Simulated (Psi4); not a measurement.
# BHLYP/def2-SVPD run of AlCl2F (SMILES [F][Al]([Cl])[Cl]), part 2 of 2

Psi4 1.11.

### Step 3. The triplet: energy and forces at UBHLYP/def2-SVPD

The input, alcl2f.xyz:

```xyz
4
AlCl2F
F      0.087420     0.388220     1.682350
Al     0.004800     0.021530     0.093600
Cl     1.223040    -1.463690    -0.663450
Cl    -1.315270     1.053930    -1.112510
```

The input, calc.py:

```python
import psi4

psi4.set_memory(2200000000)
psi4.set_num_threads(1)
psi4.set_output_file('psi4.out', False)

with open('alcl2f.xyz') as f:
    atoms = ''.join(f.readlines()[2:])
geom = psi4.geometry('0 3\n' + atoms + 'symmetry c1')

options = {'basis': 'def2-SVPD', 'reference': 'uks', 'puream': True, 'e_convergence': 1e-09, 'd_convergence': 1e-08, 'scf_type': 'pk', 'dft_radial_points': 99, 'dft_spherical_points': 590, 'maxiter': 100}
psi4.set_options(options)

E, wfn = psi4.gradient("bhhlyp", return_wfn=True)
print('gradient / Eh bohr^-1')
print(E.np.round(6))
print(f'energy = {wfn.energy():.10f} Eh')
```

Launch:

```bash
$ python calc.py
```

psi4.out:

```text
Psi4 1.11 release

gradient() will perform analytic gradient computation.

   => Loading Basis Set <=

    Name: DEF2-SVPD
    Role: ORBITAL
    Keyword: BASIS

         ---------------------------------------------------------
                                   SCF
                              UKS Reference
                        1 Threads,   2098 MiB Core
         ---------------------------------------------------------

  ==> Geometry <==

    Molecular point group: c1
    Full point group: C1

    Geometry (in Angstrom), charge = 0, multiplicity = 3:

       Center              X                  Y                   Z               Mass
    ------------   -----------------  -----------------  -----------------  -----------------
         F            0.099797972896     0.443193204136     1.920586789161    18.998403162730
         AL           0.017177972896     0.076503204136     0.331836789161    26.981538530000
         CL           1.235417972896    -1.408716795864    -0.425213210839    34.968852682000
         CL          -1.302892027104     1.108903204136    -0.874273210839    34.968852682000

  Running in c1 symmetry.

  Rotational constants: A =      0.15564  B =      0.07426  C =      0.05027 [cm^-1]
  Rotational constants: A =   4665.91417  B =   2226.32200  C =   1507.17809 [MHz]
  Nuclear repulsion =  244.295361750994289

  Charge       = 0
  Multiplicity = 3
  Electrons    = 56
  Nalpha       = 29
  Nbeta        = 27

  ==> Algorithm <==

  SCF Algorithm Type is PK.
  DIIS enabled.
  MOM disabled.
  Fractional occupation disabled.
  Guess Type is SAD.
  Energy threshold   = 1.00e-09
  Density threshold  = 1.00e-08
  Integral threshold = 1.00e-12

  ==> Primary Basis <==

  Basis Set: DEF2-SVPD
    Blend: DEF2-SVPD
    Number of shells: 41
    Number of basis functions: 101
    Number of Cartesian functions: 109
    Spherical Harmonics?: true
    Max angular momentum: 2

  ==> DFT Potential <==

   => LibXC <=

    Version 7.1.2

   => Composite Functional: BHANDHLYP <=

    BHandHLYP Hyb-GGA Exchange-Correlation Functional

    Defined through Gaussian implementation.

    Deriv               =              1
    GGA                 =           TRUE
    Meta                =          FALSE

    Exchange Hybrid     =           TRUE
    MP2 Hybrid          =          FALSE

   => Exchange Functionals <=

    0.5000         Becke 88

   => Exact (HF) Exchange <=

    0.5000               HF

   => Correlation Functionals <=

    1.0000   Lee, Yang & Parr

   => LibXC Density Thresholds  <==

    XC_HYB_GGA_XC_BHANDHLYP:  1.00E-15

   => Molecular Quadrature <=

    Radial Scheme          =       TREUTLER
    Pruning Scheme         =           NONE
    Nuclear Scheme         =       TREUTLER

    Blocking Scheme        =         OCTREE
    BS radius alpha        =              1
    Pruning alpha          =              1
    Radial Points          =             99
    Spherical Points       =            590
    Total Points           =         225062
    Total Blocks           =           1784
    Max Points             =            256
    Max Functions          =             98
    Weights Tolerance      =       1.00E-15

  ==> Integral Setup <==

  Using in-core PK algorithm.
   Calculation information:
      Number of atoms:                   4
      Number of AO shells:              41
      Number of primitives:             77
      Number of atomic orbitals:       109
      Number of basis functions:       101

      Integral cutoff                 1.00e-12
      Number of threads:                 1

  Performing in-core PK
  Using 26537952 doubles for integral storage.
  We computed 327596 shell quartets total.
  Whereas there are 371091 unique shell quartets.

  ==> DiskJK: Disk-Based J/K Matrices <==

    J tasked:                  Yes
    K tasked:                  Yes
    wK tasked:                  No
    Memory [MiB]:             1042
    Schwarz Cutoff:          1E-12

  Cached 100.0% of DFT collocation blocks in 0.519 [GiB].

  Minimum eigenvalue in the overlap matrix is 1.2496376491E-03.
  Reciprocal condition number of the overlap matrix is 1.9918160273E-04.
    Using symmetric orthogonalization.

  ==> Pre-Iterations <==

  SCF Guess: Superposition of Atomic Densities via on-the-fly atomic UHF (no occupation information).

   -------------------------
    Irrep   Nso     Nmo
   -------------------------
     A        101     101
   -------------------------
    Total     101     101
   -------------------------

  ==> Iterations <==

                        Total Energy        Delta E     RMS |[F,P]|

   @UKS iter SAD: -1261.93434792007292   -1.26193e+03   0.00000e+00
   @UKS iter   1: -1262.08040685218521   -1.46059e-01   4.87682e-03 DIIS/ADIIS
   @UKS iter   2: -1261.77472305449851    3.05684e-01   9.90484e-03 DIIS/ADIIS
   @UKS iter   3: -1262.17006746638185   -3.95344e-01   1.00882e-03 DIIS/ADIIS
   @UKS iter   4: -1262.17627304927328   -6.20558e-03   2.61525e-04 DIIS/ADIIS
   @UKS iter   5: -1262.17714814919555   -8.75100e-04   7.83503e-05 DIIS
   @UKS iter   6: -1262.17736922520021   -2.21076e-04   4.29694e-05 DIIS
   @UKS iter   7: -1262.17742171854843   -5.24933e-05   2.03283e-05 DIIS
   @UKS iter   8: -1262.17743745873827   -1.57402e-05   8.62631e-06 DIIS
   @UKS iter   9: -1262.17744230712174   -4.84838e-06   5.34526e-06 DIIS
   @UKS iter  10: -1262.17744447989321   -2.17277e-06   3.22673e-06 DIIS
   @UKS iter  11: -1262.17744528521916   -8.05326e-07   2.98097e-06 DIIS
   @UKS iter  12: -1262.17744550323550   -2.18016e-07   8.79848e-07 DIIS
   @UKS iter  13: -1262.17744553953935   -3.63038e-08   1.62854e-07 DIIS
   @UKS iter  14: -1262.17744554043588   -8.96534e-10   4.49794e-08 DIIS
   @UKS iter  15: -1262.17744554048340   -4.75211e-11   2.26879e-08 DIIS
   @UKS iter  16: -1262.17744554048886   -5.45697e-12   7.39094e-09 DIIS
  Energy and wave function converged.

  ==> Post-Iterations <==

   Electrons on quadrature grid:
      Nalpha   =   29.0000012632 ; deviation = 1.263e-06
      Nbeta    =   27.0000012787 ; deviation = 1.279e-06
      Ntotal   =   56.0000025418 ; deviation = 2.542e-06

   @Spin Contamination Metric:   1.242378019E-02
   @S^2 Expected:                2.000000000E+00
   @S^2 Observed:                2.012423780E+00
   @S   Expected:                1.000000000E+00
   @S   Observed:                1.000000000E+00

    Orbital Energies [Eh]
    ---------------------

    Alpha Occupied:

       1A   -102.858483     2A   -102.858469     3A    -57.035992
       4A    -25.279949     5A     -9.972174     6A     -9.972165
       7A     -7.633401     8A     -7.633375     9A     -7.623904
      10A     -7.623895    11A     -7.620403    12A     -7.620394
      13A     -4.494156    14A     -2.959751    15A     -2.958186
      16A     -2.956957    17A     -1.289124    18A     -1.025584
      19A     -1.016704    20A     -0.585456    21A     -0.541647
      22A     -0.530887    23A     -0.505520    24A     -0.503696
      25A     -0.500695    26A     -0.482714    27A     -0.473291
      28A     -0.463547    29A     -0.149316

    Alpha Virtual:

      30A     -0.023846    31A      0.037600    32A      0.045848
      33A      0.052689    34A      0.071281    35A      0.080350
      36A      0.085328    37A      0.094279    38A      0.101569
      39A      0.108071    40A      0.108544    41A      0.120723
      42A      0.138520    43A      0.157995    44A      0.177399
      45A      0.200289    46A      0.205560    47A      0.241591
      48A      0.242641    49A      0.253448    50A      0.257133
      51A      0.267333    52A      0.292901    53A      0.298479
      54A      0.299004    55A      0.315333    56A      0.332623
      57A      0.346221    58A      0.361497    59A      0.374147
      60A      0.404208    61A      0.422882    62A      0.479831
      63A      0.566411    64A      0.578394    65A      0.586936
      66A      0.594541    67A      0.633424    68A      0.689388
      69A      0.754942    70A      0.764385    71A      0.807115
      72A      0.825364    73A      0.874291    74A      0.895485
      75A      0.912093    76A      0.958841    77A      0.980313
      78A      0.982188    79A      0.984693    80A      1.002042
      81A      1.022059    82A      1.037731    83A      1.043981
      84A      1.062401    85A      1.093652    86A      1.110542
      87A      1.114386    88A      1.159348    89A      1.263448
      90A      1.273081    91A      1.462112    92A      1.530794
      93A      1.594934    94A      1.693498    95A      1.960672
      96A      2.327887    97A      3.476111    98A      3.483927
      99A      3.496539   100A      3.520570   101A      3.654598

    Beta Occupied:

       1A   -102.852279     2A   -102.852266     3A    -57.033071
       4A    -25.276912     5A     -9.965919     6A     -9.965909
       7A     -7.618242     8A     -7.618233     9A     -7.617070
      10A     -7.617061    11A     -7.614885    12A     -7.614862
      13A     -4.488563    14A     -2.957481    15A     -2.955735
      16A     -2.953819    17A     -1.281072    18A     -0.980398
      19A     -0.968484    20A     -0.568944    21A     -0.518500
      22A     -0.517373    23A     -0.502591    24A     -0.482183
      25A     -0.461666    26A     -0.452218    27A     -0.397280

    Beta Virtual:

      28A     -0.292737    29A     -0.025005    30A      0.013949
      31A      0.048397    32A      0.053646    33A      0.065041
      34A      0.071816    35A      0.079577    36A      0.091698
      37A      0.094646    38A      0.102533    39A      0.105387
      40A      0.111503    41A      0.122964    42A      0.139161
      43A      0.163689    44A      0.176365    45A      0.206631
      46A      0.214006    47A      0.244804    48A      0.247631
      49A      0.266196    50A      0.266255    51A      0.271205
      52A      0.295371    53A      0.302842    54A      0.305981
      55A      0.321630    56A      0.333311    57A      0.353151
      58A      0.367689    59A      0.381509    60A      0.416805
      61A      0.434373    62A      0.483180    63A      0.574538
      64A      0.582144    65A      0.597763    66A      0.597853
      67A      0.644232    68A      0.696701    69A      0.757800
      70A      0.771046    71A      0.817320    72A      0.835456
      73A      0.875639    74A      0.908714    75A      0.923927
      76A      0.962188    77A      1.008694    78A      1.011543
      79A      1.017629    80A      1.030080    81A      1.030480
      82A      1.054046    83A      1.065087    84A      1.082734
      85A      1.102191    86A      1.115936    87A      1.142552
      88A      1.182753    89A      1.283962    90A      1.285547
      91A      1.474424    92A      1.542414    93A      1.596371
      94A      1.697473    95A      1.960870    96A      2.334614
      97A      3.479169    98A      3.485485    99A      3.498294
     100A      3.525237   101A      3.659186

    Final Occupation by Irrep:
              A
    DOCC [    27 ]
    SOCC [     2 ]
    NA   [    29 ]
    NB   [    27 ]

  @UKS Final Energy: -1262.17744554048886

   => Energetics <=

    Nuclear Repulsion Energy =            244.2953617509942887
    One-Electron Energy =               -2232.1971209088042087
    Two-Electron Energy =                 769.6880797581043225
    DFT Exchange-Correlation Energy =     -43.9637661407832496
    Empirical Dispersion Energy =           0.0000000000000000
    VV10 Nonlocal Energy =                  0.0000000000000000
    Total Energy =                      -1262.1774455404888613

  UHF NO Occupations:
  HONO-2 :   27  A 1.9954775
  HONO-1 :   28  A 1.0000000
  HONO-0 :   29  A 1.0000000
  LUNO+0 :   30  A 0.0045225
  LUNO+1 :   31  A 0.0005597
  LUNO+2 :   32  A 0.0004111
  LUNO+3 :   33  A 0.0003210

Computation Completed

Properties will be evaluated at   0.000000,   0.000000,   0.000000 [a0]

Properties computed using the SCF density matrix

 Multipole Moments:

 ------------------------------------------------------------------------------------
     Multipole            Electronic (a.u.)      Nuclear  (a.u.)        Total (a.u.)
 ------------------------------------------------------------------------------------

 L = 1.  Multiply by 2.5417464519 to convert [e a0] to [Debye]
 Dipole X            :          0.0005211           -0.0483080           -0.0477869
 Dipole Y            :         -0.0003205           -0.2145795           -0.2149000
 Dipole Z            :         -0.0053552           -0.9299528           -0.9353079
 Magnitude           :                                                    0.9608676

 ------------------------------------------------------------------------------------

	total time  =         12 seconds =       0.20 minutes

         ------------------------------------------------------------
                                   SCF GRAD
         ------------------------------------------------------------

  ==> Geometry <==

    Molecular point group: c1
    Full point group: C1

    Geometry (in Angstrom), charge = 0, multiplicity = 3:

       Center              X                  Y                   Z               Mass
    ------------   -----------------  -----------------  -----------------  -----------------
         F            0.099797972896     0.443193204136     1.920586789161    18.998403162730
         AL           0.017177972896     0.076503204136     0.331836789161    26.981538530000
         CL           1.235417972896    -1.408716795864    -0.425213210839    34.968852682000
         CL          -1.302892027104     1.108903204136    -0.874273210839    34.968852682000

  Nuclear repulsion =  244.295361750994289

  ==> Basis Set <==

  Basis Set: DEF2-SVPD
    Blend: DEF2-SVPD
    Number of shells: 41
    Number of basis functions: 101
    Number of Cartesian functions: 109
    Spherical Harmonics?: true
    Max angular momentum: 2

  ==> DirectJKGrad: Integral-Direct SCF Gradients <==

    Gradient:                    1
    J tasked:                  Yes
    K tasked:                  Yes
    wK tasked:                  No
    Integrals threads:           1
    Schwarz Cutoff:          1E-12

  ==> DFT Potential <==

   => LibXC <=

    Version 7.1.2

   => Composite Functional: BHANDHLYP <=

    BHandHLYP Hyb-GGA Exchange-Correlation Functional

    Defined through Gaussian implementation.

    Deriv               =              1
    GGA                 =           TRUE
    Meta                =          FALSE

    Exchange Hybrid     =           TRUE
    MP2 Hybrid          =          FALSE

   => Exchange Functionals <=

    0.5000         Becke 88

   => Exact (HF) Exchange <=

    0.5000               HF

   => Correlation Functionals <=

    1.0000   Lee, Yang & Parr

   => LibXC Density Thresholds  <==

    XC_HYB_GGA_XC_BHANDHLYP:  1.00E-15

   => Molecular Quadrature <=

    Radial Scheme          =       TREUTLER
    Pruning Scheme         =           NONE
    Nuclear Scheme         =       TREUTLER

    Blocking Scheme        =         OCTREE
    BS radius alpha        =              1
    Pruning alpha          =              1
    Radial Points          =             99
    Spherical Points       =            590
    Total Points           =         225062
    Total Blocks           =           1784
    Max Points             =            256
    Max Functions          =             98
    Weights Tolerance      =       1.00E-15

  -Total Gradient:
     Atom            X                  Y                   Z
    ------   -----------------  -----------------  -----------------
       1       -0.001363270233    -0.005972548133    -0.025775869783
       2       -0.002305460984    -0.010463691982    -0.045651182216
       3       -0.037443385886     0.047173850569     0.028758225503
       4        0.041111473166    -0.030740486029     0.042656352490

	total time  =          4 seconds =       0.07 minutes
```

On the terminal:

```text
gradient / Eh bohr^-1
[[-0.001363 -0.005973 -0.025776]
 [-0.002305 -0.010464 -0.045651]
 [-0.037443  0.047174  0.028758]
 [ 0.041111 -0.03074   0.042656]]
energy = -1262.1774455405 Eh
```

Wall time 17 s (1 thread of Intel Xeon 6975P-C (Granite Rapids), shared host); peak memory 0.94 GiB.

### Step 4. What came out

The summary covers parts 1 to 2.

Level: BHLYP/def2-SVPD.

| quantity | value |
| --- | --- |
| singlet: total energy | -1262.43825 Eh |
| singlet: dipole moment | 0.51 D |
| singlet: HOMO energy | -11.01 eV |
| singlet: LUMO energy | -0.89 eV |
| singlet: HOMO–LUMO gap | 10.12 eV |
| triplet: total energy | -1262.17745 Eh |
| triplet: dipole moment | 2.44 D |
| triplet: HOMO energy (highest over α and β) | -4.06 eV |
| triplet: ⟨S²⟩ | 2.012 |
| triplet: largest force on an atom | 3.432 eV/Å |
| vertical energy of the triplet above the singlet | 7.097 eV |

At this shape the triplet lies 7.10 eV (164 kcal/mol) above the singlet. Mulliken charges (singlet) run from -0.65 on F1 to +1.83 on Al2; in a basis this large or diffuse they mean little.
